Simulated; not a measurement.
# Sc5W: a trial structure relaxed

The task: take a trial cell of Sc5W to zero force and stress.

Program: an electronic-structure code. Level of theory: DFT PBE, scalar-relativistic, plane waves, PAW. These are calculated values, not measurements.

2 further runs of the same task are left out: 2 that didn't finish.

**1. Starting point**

The structure is cubic, space group F-43m (No. 216). Conventional cell: a = 7.929 Å, b = 7.929 Å, c = 7.929 Å, α = 90.00°, β = 90.00°, γ = 90.00°. Sc (site symmetry 3m) has 1 W at 1.98 Å as nearest neighbours. Around Sc (site symmetry -43m) lie 12 Sc at 3.34 Å and 4 W at 3.43 Å. W (site symmetry -43m) is surrounded by 4 Sc at 1.98 Å.

Structure file:

```xyz
6
Lattice="0.0000 3.9643 3.9643 3.9643 0.0000 3.9643 3.9643 3.9643 0.0000" Properties=species:S:1:pos:R:3 pbc="T T T"
Sc    2.8218    2.8218    2.8218
Sc    5.1069    5.1069    2.8218
Sc    5.1069    2.8218    5.1069
Sc    2.8218    5.1069    5.1069
Sc    5.9465    5.9465    5.9465
W     3.9643    3.9643    3.9643
```

A structure generator made this guess: random cell by space group and Wyckoff sites (F-43m, No. 216). Its size is a rough estimate.

**2. Probe: one point on a coarse mesh**

input.yaml

```yaml
crystal:
  lattice:
    - [0.0, 3.9643148, 3.9643148]
    - [3.9643148, 0.0, 3.9643148]
    - [3.9643148, 3.9643148, 0.0]
  atoms:
    - { symbol: Sc, position: [0.35589614, 0.35589614, 0.35589614] }
    - { symbol: Sc, position: [0.35589614, 0.35589614, 0.93231159] }
    - { symbol: Sc, position: [0.35589614, 0.93231159, 0.35589614] }
    - { symbol: Sc, position: [0.93231159, 0.35589614, 0.35589614] }
    - { symbol: Sc, position: [0.75, 0.75, 0.75] }
    - { symbol: W, position: [0.5, 0.5, 0.5] }
basis:
  ecutwfc: 420
kpoints:
  mp_grid: { grid: [4, 4, 4] }
hamiltonian:
  xc: pbe
scf:
  occupations: { method: gaussian, width: 0.1 }
  lower_state_search: "off"
output:
  forces: true
  stress: true
  eigenvalues: true
```

The run is started by

```sh
dft run input.yaml --threads 1 --pin off --max-ram 2560MiB --backend cpu --events-out ev --progress --plain --runs-dir out
```

The program printed, shortened:

```text
[...]
SCF converged after 8 iterations
Free energy (F): -21045.372496 eV
[...]
E sigma→0 (E₀):  -21045.352626 eV
Entropy (-TS):   -0.039741 eV (-6.623 meV/atom)
Fermi energy:    11.648984 eV
[...]
--- Forces (eV/Å), atoms counted from 1 ---
  atom   1  Sc    -1.65209880    -1.65209880    -1.65209880
  atom   2  Sc     1.65209880     1.65209880    -1.65209880
  atom   3  Sc     1.65209880    -1.65209880     1.65209880
  atom   4  Sc    -1.65209880     1.65209880     1.65209880
  atom   5  Sc     0.00000000     0.00000000     0.00000000
  atom   6  W      0.00000000    -0.00000000    -0.00000000
[...]
--- Stress (GPa, compression-positive) ---
       45.104555      -0.000000      -0.000000
       -0.000000      45.104555       0.000000
       -0.000000       0.000000      45.104555
  P = ⅓ Tr σ = 45.1046 GPa (451.046 kbar)
--- Band table (eV; the first three rows and the last of 8) ---
[...]
```

It took 3.5 s on 1 thread of Arm Neoverse V2, shared host; peak memory 0.34 GiB.

Read-out: pressure 45.1 GPa, largest force 2.86 eV/Å, gap on this mesh none (metal). A guess like this is first relaxed loosely on the coarse mesh.

**3. A loose first relaxation**

Edit input.yaml of step 2 so:

```diff
@@ -25 +25,6 @@
   eigenvalues: true
+relax:
+  adjacent_minimum: "off"
+  f_tol: 0.04
+  max_steps: 70
+  cell: { stress_tol: 0.4 }
```

The run is started by

```sh
dft run input.yaml --threads 1 --pin off --max-ram 2560MiB --backend cpu --events-out ev --progress --plain --runs-dir out
```

The program printed:

```text
Warning: RAYON_NUM_THREADS=1 ignored (pool sized by the plan → 1); use --threads N
Engine: dft, aarch64-unknown-linux-gnu
Pseudopotentials: kind: paw
Pseudopotential: Sc, paw, valence charge 11, recommended cutoff 420 eV (normal), Sc.paw
Pseudopotential: W, paw, valence charge 14, recommended cutoff 420 eV (normal), W.paw
Functional definition: PBE
  parameter kappa = 0.804
  parameter beta = 0.06672455060314922
  exchange = pbe_x(kappa = kappa, mu = beta*pi^2/3)
  correlation = pbe_c(beta = beta)
Crystal: 6 atoms, lattice volume = 124.605 Å³
Basis set: ecut = 420 eV, 2421 PW (Γ), exchange–correlation on 80×80×80 points (8 copies of the dense FFT grid, shifted against one another)
Bands: 42, of which v1, the nominal top of the filled ones, is band 35 counted from 1 (34 counted from 0)
Symmetry: 24 space group operations
Space group: F-43m (ITA 216), of the structure as read, at distance tolerance 5.0e-5 Å
k-points: 8 of 64 (time reversal used)
Non-local potential: Sc, projectors of the file, l = 0: 3, l = 1: 2, l = 2: 3, l = 3: 1
Non-local potential: W, projectors of the file, l = 0: 3, l = 1: 2, l = 2: 2, l = 3: 1
PAW form: soft (Blöchl's): semilocal exchange-correlation on the pseudo side does not see the compensation charge
PAW one-centre angular grid: Sc, 590 points (default); XC on 64 Gauss nodes
PAW one-centre angular grid: W, 590 points (default); XC on 64 Gauss nodes
Initial density: superposition of atomic densities (neutral atoms: chi_scale 0, normalization atom), corrected by the library's trained network
Initial wavefunctions: pseudopotential atomic-orbital guess
Functional: x = pbe(κ = 0.804, μ = 0.2195149727645171), c = pbe(β = 0.06672455060314922)
SCF iter   1: F=—  HF=-21045.584786 eV  |F-HF|=—  |Δ(HF+E_count)|=         —  Δρ=2.28e-2  dr2=1.34e0  ethr=1.77e-3  ⟨swp⟩=6.8  Hψ=1342  notcnv=0
preconditioner: auto → LDOS  [metal: Δε(μ)=0.032 eV  Ē_g=3.420 eV  σ=0.100 eV  W_gap=0.18  n_scr=26 (ndim 8)  ℏωp=15.2 eV  f_vac=0.020  D(μ)=7.36/eV (n_scr^D=64)  β→1.0]
SCF iter   2: F=—  HF=-21045.520725 eV  |F-HF|=—  |Δ(HF+E_count)|=   6.41e-2  Δρ=1.95e-2  dr2=1.00e0  ethr=1.77e-3  ⟨swp⟩=3.6  Hψ=719  notcnv=0  defer=13
SCF iter   3: F=—  HF=-21045.377653 eV  |F-HF|=—  |Δ(HF+E_count)|=   1.43e-1  Δρ=4.48e-3  dr2=5.89e-2  ethr=1.45e-3  ⟨swp⟩=2.8  Hψ=488  notcnv=0  defer=13
SCF iter   4: F=—  HF=-21045.372445 eV  |F-HF|=—  |Δ(HF+E_count)|=   5.21e-3  Δρ=9.64e-4  dr2=1.34e-3  ethr=8.53e-5  ⟨swp⟩=2.0  Hψ=454  notcnv=0  defer=13
SCF iter   5: F=—  HF=-21045.372535 eV  |F-HF|=—  |Δ(HF+E_count)|=   9.01e-5  Δρ=2.93e-4  dr2=8.31e-5  ethr=1.94e-6  ⟨swp⟩=2.0  Hψ=529  notcnv=0  defer=13
SCF iter   6: F=—  HF=-21045.372494 eV  |F-HF|=—  |Δ(HF+E_count)|=   4.11e-5  Δρ=7.33e-5  dr2=8.20e-6  ethr=1.20e-7  ⟨swp⟩=2.0  Hψ=529  notcnv=0  defer=13
SCF iter   7: F=—  HF=-21045.372496 eV  |F-HF|=—  |Δ(HF+E_count)|=   2.17e-6  Δρ=2.15e-5  dr2=4.80e-7  ethr=1.19e-8  ⟨swp⟩=2.2  Hψ=445  notcnv=0  defer=13
SCF iter   8: F=-21045.372496 eV  HF=-21045.372496 eV  |F-HF|=6.01e-9  |Δ(HF+E_count)|=   3.90e-7  Δρ=6.80e-6  dr2=3.46e-8  ethr=1.45e-10  ⟨swp⟩=11.6  Hψ=1398  notcnv=0
SCF 1 converged in 8 iterations: F = -21045.372496 eV  dr2 = 3.46e-8
relax step   1: F+E_penalty+E_count = -21045.37249609 eV  Δ(F+E_penalty+E_count) = +0.000e0 eV  max|allowed force component| = 1.652e0 eV/Å  Δτ_max = 0.0000 Å  P = +45.105 GPa  Ω = 124.605 Å³  (8 SCF iters, dr2 threshold 1.00e-7 eV, accepted)
Crystal: 6 atoms, lattice volume = 143.700 Å³
Basis set: ecut = 420 eV, 2741 PW (Γ), exchange–correlation on 80×80×80 points (8 copies of the dense FFT grid, shifted against one another)
Initial density: handed on by an earlier stage of this run
Initial wavefunctions: those handed on with the density
SCF iter   1: F=—  HF=-21049.896956 eV  |F-HF|=—  |Δ(HF+E_count)|=         —  Δρ=3.24e-2  dr2=5.12e0  ethr=3.10e-3  ⟨swp⟩=8.2  Hψ=1260  notcnv=0
preconditioner: auto → LDOS  [metal: Δε(μ)=0.088 eV  Ē_g=2.593 eV  σ=0.100 eV  W_gap=0.43  n_scr=26 (ndim 8)  ℏωp=14.2 eV  f_vac=0.036  D(μ)=9.75/eV (n_scr^D=112)  β→1.0]
SCF iter   2: F=—  HF=-21049.884926 eV  |F-HF|=—  |Δ(HF+E_count)|=   1.20e-2  Δρ=3.08e-2  dr2=3.64e0  ethr=3.10e-3  ⟨swp⟩=3.1  Hψ=793  notcnv=0  defer=13
SCF iter   3: F=—  HF=-21049.402552 eV  |F-HF|=—  |Δ(HF+E_count)|=   4.82e-1  Δρ=4.44e-3  dr2=5.91e-2  ethr=3.10e-3  ⟨swp⟩=2.5  Hψ=491  notcnv=0  defer=11
SCF iter   4: F=—  HF=-21049.398057 eV  |F-HF|=—  |Δ(HF+E_count)|=   4.49e-3  Δρ=2.47e-3  dr2=2.29e-2  ethr=8.56e-5  ⟨swp⟩=1.9  Hψ=421  notcnv=0  defer=9
SCF iter   5: F=—  HF=-21049.396621 eV  |F-HF|=—  |Δ(HF+E_count)|=   1.44e-3  Δρ=5.90e-4  dr2=5.77e-4  ethr=3.31e-5  ⟨swp⟩=2.0  Hψ=407  notcnv=0  defer=9
SCF iter   6: F=—  HF=-21049.396653 eV  |F-HF|=—  |Δ(HF+E_count)|=   3.16e-5  Δρ=2.46e-4  dr2=6.81e-5  ethr=8.36e-7  ⟨swp⟩=2.0  Hψ=530  notcnv=0  defer=9
SCF iter   7: F=—  HF=-21049.396686 eV  |F-HF|=—  |Δ(HF+E_count)|=   3.32e-5  Δρ=6.53e-5  dr2=3.44e-6  ethr=9.87e-8  ⟨swp⟩=2.0  Hψ=555  notcnv=0  defer=9
SCF iter   8: F=-21049.396691 eV  HF=-21049.396691 eV  |F-HF|=3.58e-8  |Δ(HF+E_count)|=   4.98e-6  Δρ=1.66e-5  dr2=3.15e-7  ethr=8.70e-10  ⟨swp⟩=10.6  Hψ=1477  notcnv=0
SCF 2 converged in 8 iterations: F = -21049.396691 eV  dr2 = 3.15e-7
relax step   2: F+E_penalty+E_count = -21049.39669126 eV  Δ(F+E_penalty+E_count) = -4.024e0 eV  max|allowed force component| = 8.369e-1 eV/Å  Δτ_max = 0.0430 Å  P = +23.698 GPa  Ω = 143.700 Å³  energy of the carried Pulay correction = -4.924e-3 eV  (8 SCF iters, dr2 threshold 6.00e-7 eV, accepted)
Crystal: 6 atoms, lattice volume = 164.644 Å³
Basis set: ecut = 420 eV, 3215 PW (Γ), exchange–correlation on 80×80×80 points (8 copies of the dense FFT grid, shifted against one another)
SCF iter   1: F=—  HF=-21053.064180 eV  |F-HF|=—  |Δ(HF+E_count)|=         —  Δρ=4.80e-2  dr2=1.27e1  ethr=3.10e-3  ⟨swp⟩=7.1  Hψ=1211  notcnv=0
preconditioner: auto → LDOS  [metal: Δε(μ)=0.021 eV  Ē_g=2.549 eV  σ=0.100 eV  W_gap=0.12  n_scr=26 (ndim 8)  ℏωp=13.3 eV  f_vac=0.049  D(μ)=10.41/eV (n_scr^D=112)  β→1.0]
SCF iter   2: F=—  HF=-21052.237933 eV  |F-HF|=—  |Δ(HF+E_count)|=   8.26e-1  Δρ=2.10e-2  dr2=1.52e0  ethr=3.10e-3  ⟨swp⟩=3.0  Hψ=625  notcnv=0  defer=10
SCF iter   3: F=—  HF=-21052.131060 eV  |F-HF|=—  |Δ(HF+E_count)|=   1.07e-1  Δρ=1.03e-2  dr2=5.09e-1  ethr=2.20e-3  ⟨swp⟩=2.2  Hψ=529  notcnv=0  defer=8
SCF iter   4: F=—  HF=-21052.078821 eV  |F-HF|=—  |Δ(HF+E_count)|=   5.22e-2  Δρ=3.90e-3  dr2=7.48e-2  ethr=7.38e-4  ⟨swp⟩=2.2  Hψ=516  notcnv=0  defer=5
SCF iter   5: F=—  HF=-21052.073525 eV  |F-HF|=—  |Δ(HF+E_count)|=   5.30e-3  Δρ=1.12e-3  dr2=4.69e-3  ethr=1.08e-4  ⟨swp⟩=2.0  Hψ=385  notcnv=0  defer=5
SCF iter   6: F=—  HF=-21052.073460 eV  |F-HF|=—  |Δ(HF+E_count)|=   6.43e-5  Δρ=2.46e-4  dr2=1.09e-4  ethr=6.80e-6  ⟨swp⟩=2.0  Hψ=414  notcnv=0  defer=5
SCF iter   7: F=—  HF=-21052.073451 eV  |F-HF|=—  |Δ(HF+E_count)|=   9.37e-6  Δρ=7.20e-5  dr2=4.11e-6  ethr=1.58e-7  ⟨swp⟩=2.0  Hψ=425  notcnv=0  defer=5
SCF iter   8: F=—  HF=-21052.073455 eV  |F-HF|=—  |Δ(HF+E_count)|=   4.00e-6  Δρ=2.27e-5  dr2=7.30e-7  ethr=8.70e-10  ⟨swp⟩=10.9  Hψ=1646  notcnv=0
SCF iter   9: F=-21052.073455 eV  HF=-21052.073455 eV  |F-HF|=5.04e-8  |Δ(HF+E_count)|=   3.23e-7  Δρ=6.57e-6  dr2=3.92e-8  ethr=8.70e-10  ⟨swp⟩=4.5  Hψ=1151  notcnv=0
SCF 3 converged in 9 iterations: F = -21052.073455 eV  dr2 = 3.92e-8
relax step   3: F+E_penalty+E_count = -21052.07345538 eV  Δ(F+E_penalty+E_count) = -2.677e0 eV  max|allowed force component| = 5.938e-1 eV/Å  Δτ_max = 0.0443 Å  P = +14.017 GPa  Ω = 164.644 Å³  energy of the carried Pulay correction = -9.205e-3 eV  (9 SCF iters, dr2 threshold 6.00e-7 eV, accepted)
[... from here on, the SCF cycles and remarks between the steps are left out ...]
relax step   4: F+E_penalty+E_count = -21053.62859432 eV  Δ(F+E_penalty+E_count) = -1.555e0 eV  max|allowed force component| = 7.023e-2 eV/Å  Δτ_max = 0.0537 Å  P = +6.628 GPa  Ω = 187.578 Å³  energy of the carried Pulay correction = -1.296e-2 eV  (8 SCF iters, dr2 threshold 6.00e-7 eV, accepted)
relax step   5: F+E_penalty+E_count = -21054.10823536 eV  Δ(F+E_penalty+E_count) = -4.796e-1 eV  max|allowed force component| = 1.459e-1 eV/Å  Δτ_max = 0.0234 Å  P = +0.789 GPa  Ω = 210.088 Å³  energy of the carried Pulay correction = -1.597e-2 eV  (8 SCF iters, dr2 threshold 6.00e-7 eV, accepted)
relax step   6: F+E_penalty+E_count = -21054.11827361 eV  Δ(F+E_penalty+E_count) = -1.004e-2 eV  max|allowed force component| = 4.980e-2 eV/Å  Δτ_max = 0.0040 Å  P = +0.067 GPa  Ω = 212.776 Å³  energy of the carried Pulay correction = -1.629e-2 eV  (6 SCF iters, dr2 threshold 6.00e-7 eV, accepted)
relax step   7: F+E_penalty+E_count = -21054.11895087 eV  Δ(F+E_penalty+E_count) = -6.773e-4 eV  max|allowed force component| = 2.017e-4 eV/Å  Δτ_max = 0.0032 Å  P = -0.005 GPa  Ω = 212.865 Å³  energy of the carried Pulay correction = -1.630e-2 eV  (6 SCF iters, dr2 threshold 1.55e-7 eV, accepted)
relax step   8: F+E_penalty+E_count = -21054.35490088 eV  Δ(F+E_penalty+E_count) = -2.360e-1 eV  max|allowed force component| = 5.854e-3 eV/Å  Δτ_max = 0.0000 Å  P = +1.922 GPa  Ω = 212.865 Å³  stress off target by 1.92e0 GPa  SCF on the basis re-selected at this cell (its energy is not comparable with the rows above)  (7 SCF iters)
relax step   9: F+E_penalty+E_count = -21054.43235175 eV  Δ(F+E_penalty+E_count) = -7.745e-2 eV  max|allowed force component| = 9.886e-3 eV/Å  Δτ_max = 0.0098 Å  P = +0.500 GPa  Ω = 223.583 Å³  energy of the carried Pulay correction = -1.335e-3 eV  (7 SCF iters, dr2 threshold 6.00e-7 eV, accepted)
relax step  10: F+E_penalty+E_count = -21054.43826395 eV  Δ(F+E_penalty+E_count) = -5.912e-3 eV  max|allowed force component| = 6.795e-3 eV/Å  Δτ_max = 0.0038 Å  P = -0.042 GPa  Ω = 228.402 Å³  energy of the carried Pulay correction = -1.901e-3 eV  (7 SCF iters, dr2 threshold 6.00e-7 eV, accepted)
Basis set: ecut = 420 eV, 4477 PW (Γ), exchange–correlation on 96×96×96 points (8 copies of the dense FFT grid, shifted against one another)
iter 1 solved again at ethr=1.07e-5 eV; its pass at ethr=3.10e-3 eV (dr2=7.38e-3 eV) is discarded
SCF iter   1: F=—  HF=-21054.439854 eV  |F-HF|=—  |Δ(HF+E_count)|=         —  Δρ=1.17e-4  dr2=3.13e-6  ethr=1.07e-5  ⟨swp⟩=3.5  Hψ=2123  notcnv=0
eigensolver tolerance schedule: the retry pair's looser diagonalisation over-reported the residual by 2355.56 of it (diagonalisation noise at an unbounded share of the residual, at the tolerance the schedule requests for it); recorded, not acted on — ethr = c·dr2/N_el stays at c = 1.0e-1
preconditioner: auto → LDOS  [metal: Δε(μ)=0.045 eV  Ē_g=2.002 eV  σ=0.100 eV  W_gap=0.24  n_scr=50 (ndim 8)  ℏωp=11.3 eV  f_vac=0.074  D(μ)=10.15/eV (n_scr^D=88)  β→1.0]
SCF iter   2: F=—  HF=-21054.440048 eV  |F-HF|=—  |Δ(HF+E_count)|=   1.94e-4  Δρ=1.32e-5  dr2=5.18e-7  ethr=4.54e-9  ⟨swp⟩=3.2  Hψ=660  notcnv=0
SCF iter   3: F=—  HF=-21054.440048 eV  |F-HF|=—  |Δ(HF+E_count)|=   6.10e-8  Δρ=6.64e-6  dr2=1.92e-7  ethr=7.51e-10  ⟨swp⟩=2.8  Hψ=543  notcnv=0
SCF iter   4: F=—  HF=-21054.440048 eV  |F-HF|=—  |Δ(HF+E_count)|=   8.03e-9  Δρ=1.26e-6  dr2=8.40e-9  ethr=2.79e-10  ⟨swp⟩=2.0  Hψ=408  notcnv=0
SCF iter   5: F=-21054.440048 eV  HF=-21054.440048 eV  |F-HF|=2.08e-9  |Δ(HF+E_count)|=  4.73e-10  Δρ=7.50e-7  dr2=3.05e-9  ethr=5.57e-12  ⟨swp⟩=6.6  Hψ=1200  notcnv=0
SCF 11 converged in 5 iterations: F = -21054.440048 eV  dr2 = 3.05e-9
relax step  11: F+E_penalty+E_count = -21054.44004777 eV  Δ(F+E_penalty+E_count) = -1.784e-3 eV  max|allowed force component| = 6.825e-3 eV/Å  Δτ_max = 0.0000 Å  P = -0.045 GPa  Ω = 228.402 Å³  stress off target by 4.49e-2 GPa  SCF on the basis re-selected at this cell (its energy is not comparable with the rows above)  (5 SCF iters)
basis re-selected at this cell: Δ(F+E_penalty+E_count) = -1.784e-3 eV, ΔP = -0.003 GPa vs the last step (what re-selecting the basis moved, of the pressure what is left beyond the Pulay correction that the steps carried, after the strain that the cell walked since its last selection, with what the two solves' SCF thresholds leave and, on support functions, any second-order correction that the steps lacked; it is no measure of the basis error at this ecutwfc). The dense FFT grid was sized anew with the basis: this SCF ran on 48×48×48 points, the steps before it on 45×45×45, so part of this shift can come from that change (see relax.cell in the input reference). This SCF's stress stands 4.49e-2 GPa from its target on what of the cell is left free (relax.cell.stress_tol is 4.00e-1 GPa) and its largest allowed force component is 6.83e-3 eV/Å (relax.f_tol is 4.00e-2 eV/Å): within both
SCF converged after 5 iterations
Free energy (F): -21054.440048 eV
Harris-Foulkes:  -21054.440048 eV  (|F-HF|=2.08e-9)
Internal energy: -21054.389287 eV  (E = F + TS)
E sigma→0 (E₀):  -21054.414668 eV
Entropy (-TS):   -0.050760 eV (-8.460 meV/atom)
Fermi energy:    5.245167 eV
--- Per-component energies (eV) ---
  E_band       = -1393.646507
  E_kinetic    = 1751.802120
  E_local      = -8213.130366  (includes V_loc(G=0)·N_el)
  E_nonlocal   = 432.289621
  E_hartree    = 3110.763776
  E_xc         = -780.226378
  E_vxc        = -873.615696  (∫ρ·V_xc dr)
  E_paw        = -13345.075241  (= ΣΔE_a)
  E_vpaw       = -712.518194  (= ΣTr[D̂ρ^β])
  E_aug_tail   = -0.000015  (compensation charges beyond the density's cutoff)
  E_ewald      = -4010.812805
  E_smearing   = -0.050760  (= −TS)
  E_closure    = 0.000000  (closes the sum)
  Σ components = -21054.440048   (vs F -21054.440048, Δ=0.00e0)
--- Forces (eV/Å), atoms counted from 1 ---
  atom   1  Sc    -0.00682546    -0.00682546    -0.00682546
  atom   2  Sc     0.00682546     0.00682546    -0.00682546
  atom   3  Sc     0.00682546    -0.00682546     0.00682546
  atom   4  Sc    -0.00682546     0.00682546     0.00682546
  atom   5  Sc     0.00000000    -0.00000000    -0.00000000
  atom   6  W      0.00000000    -0.00000000    -0.00000000
  max |Σ_I F_I| component: 5.32e-17 eV/Å
--- Stress (GPa, compression-positive) ---
       -0.044935      -0.000000      -0.000000
       -0.000000      -0.044935       0.000000
       -0.000000       0.000000      -0.044935
  P = ⅓ Tr σ = -0.0449 GPa (-0.449 kbar)
--- Band table (eV; the first three rows and the last of 8) ---
  k-point 0: bands = ["-67.4605", "-45.9841", "-44.3698", "-44.3449", "-44.3449", "-44.3449", "-32.0145", "-32.0145", "-32.0145", "-24.5396", "-24.5396", "-24.5396", "-23.1945", "-23.0940", "-23.0940", "-23.0868", "-23.0868", "-23.0868", "-22.9793", "-22.9793", "-22.9793", "-22.7893", "-22.7893", "-22.7893", "1.0133", "3.4429", "3.4429", "3.7566", "3.7566", "3.7566", "4.0723", "4.9137", "4.9137", "4.9137", "5.4523", "5.4523", "5.5935", "5.5935", "5.5935", "5.6929", "5.9701", "5.9701"]
  k-point 1: bands = ["-67.4605", "-45.9841", "-44.3767", "-44.3450", "-44.3450", "-44.3380", "-32.0151", "-32.0144", "-32.0144", "-24.5396", "-24.5396", "-24.5396", "-23.1640", "-23.0948", "-23.0948", "-23.0901", "-23.0854", "-23.0854", "-22.9849", "-22.9849", "-22.9793", "-22.8169", "-22.7844", "-22.7844", "1.3191", "3.2818", "3.4582", "3.4582", "3.7719", "3.7719", "3.9991", "4.6977", "4.8817", "4.8817", "5.3827", "5.5283", "5.5283", "5.6560", "5.6560", "5.6972", "6.0134", "6.0134"]
  k-point 2: bands = ["-67.4605", "-45.9841", "-44.3817", "-44.3450", "-44.3450", "-44.3329", "-32.0157", "-32.0144", "-32.0144", "-24.5396", "-24.5396", "-24.5396", "-23.1154", "-23.1065", "-23.0954", "-23.0954", "-23.0840", "-23.0840", "-22.9904", "-22.9904", "-22.9793", "-22.8495", "-22.7797", "-22.7797", "1.8336", "2.9874", "3.2341", "3.4738", "3.4738", "3.7905", "3.7905", "4.7852", "4.8221", "4.8221", "5.2363", "5.5906", "5.5906", "5.8414", "5.8431", "5.8431", "6.1103", "6.1103"]
  k-point 7: bands = ["-67.4605", "-45.9841", "-44.3845", "-44.3449", "-44.3449", "-44.3301", "-32.0162", "-32.0143", "-32.0143", "-24.5396", "-24.5396", "-24.5396", "-23.1100", "-23.1085", "-23.1024", "-23.0856", "-23.0794", "-23.0556", "-22.9920", "-22.9912", "-22.9789", "-22.9040", "-22.7712", "-22.7712", "2.4658", "2.7351", "3.0591", "3.3791", "3.5820", "3.6177", "3.7407", "4.3911", "4.4066", "5.1958", "5.2844", "5.5031", "5.7752", "5.8464", "5.8818", "6.0089", "6.0395", "6.2175"]
--- Relaxed structure (9 steps of the walk, 9 accepted, 2 SCFs on fresh bases) ---
  F+E_penalty+E_count = -21054.44004777 eV   max|allowed force component| = 6.825e-3 eV/Å   (the final SCF, on the basis selected at the relaxed cell)
  cell:  # Å, volume = 228.4016 Å³
    - [1.0332433026215617e-32, 4.851652979888574, 4.851652979888574]
    - [4.851652979888574, -2.2857618432109726e-33, 4.851652979888574]
    - [4.851652979888574, 4.851652979888574, -2.763453531889732e-33]
  atoms:
    - { symbol: Sc, position: [0.36206839211058867, 0.36206839211058867, 0.36206839211058867] }
    - { symbol: Sc, position: [0.36206839211058867, 0.36206839211058867, 0.9137948236682336] }
    - { symbol: Sc, position: [0.36206839211058867, 0.9137948236682336, 0.3620683921105886] }
    - { symbol: Sc, position: [0.9137948236682336, 0.36206839211058867, 0.3620683921105886] }
    - { symbol: Sc, position: [0.75, 0.75, 0.75] }
    - { symbol: W, position: [0.5, 0.5, 0.5] }
```

It took 52 s on 1 thread of Arm Neoverse V2, shared host; peak memory 0.43 GiB.

Step by step:

```
step  energy from step 1 (eV/cell)  largest force component (eV/Å)  pressure (GPa)  volume (Å³)
   1                        0.0000                          1.6521           45.10       124.60
   2                       -4.0242                          0.8369           23.70       143.70
   3                       -6.7010                          0.5938           14.02       164.64
   4                       -8.2561                          0.0702            6.63       187.58
   5                       -8.7357                          0.1459            0.79       210.09
   6                       -8.7458                          0.0498            0.07       212.78
   7                       -8.7465                          0.0002            0.00       212.86
   8                       -8.9824                          0.0059            1.92       212.86
   9                       -9.0599                          0.0099            0.50       223.58
  10                       -9.0658                          0.0068           -0.04       228.40
  11                       -9.0676                          0.0068           -0.04       228.40
```

Step 1 is the start. Steps 8, 11 each repeat the geometry before them on a plane-wave basis chosen anew, so the energy can jump there without any move.

Lengths and angles in the start's conventional setting:

|  | before | after | change |
| --- | --- | --- | --- |
| a (Å) | 7.929 | 9.703 | +22.4 % |
| b (Å) | 7.929 | 9.703 | +22.4 % |
| c (Å) | 7.929 | 9.703 | +22.4 % |
| volume (Å³/atom) | 20.77 | 38.07 | +83.3 % |
| shortest distance (Å) | 1.979 | 2.318 | +17.1 % |
| space group (0.01 Å) | F-43m | F-43m | same |

The run keeps the 24 symmetry operations of the start, so it could not have lowered the symmetry.

(Continued in part 2 of 2.)
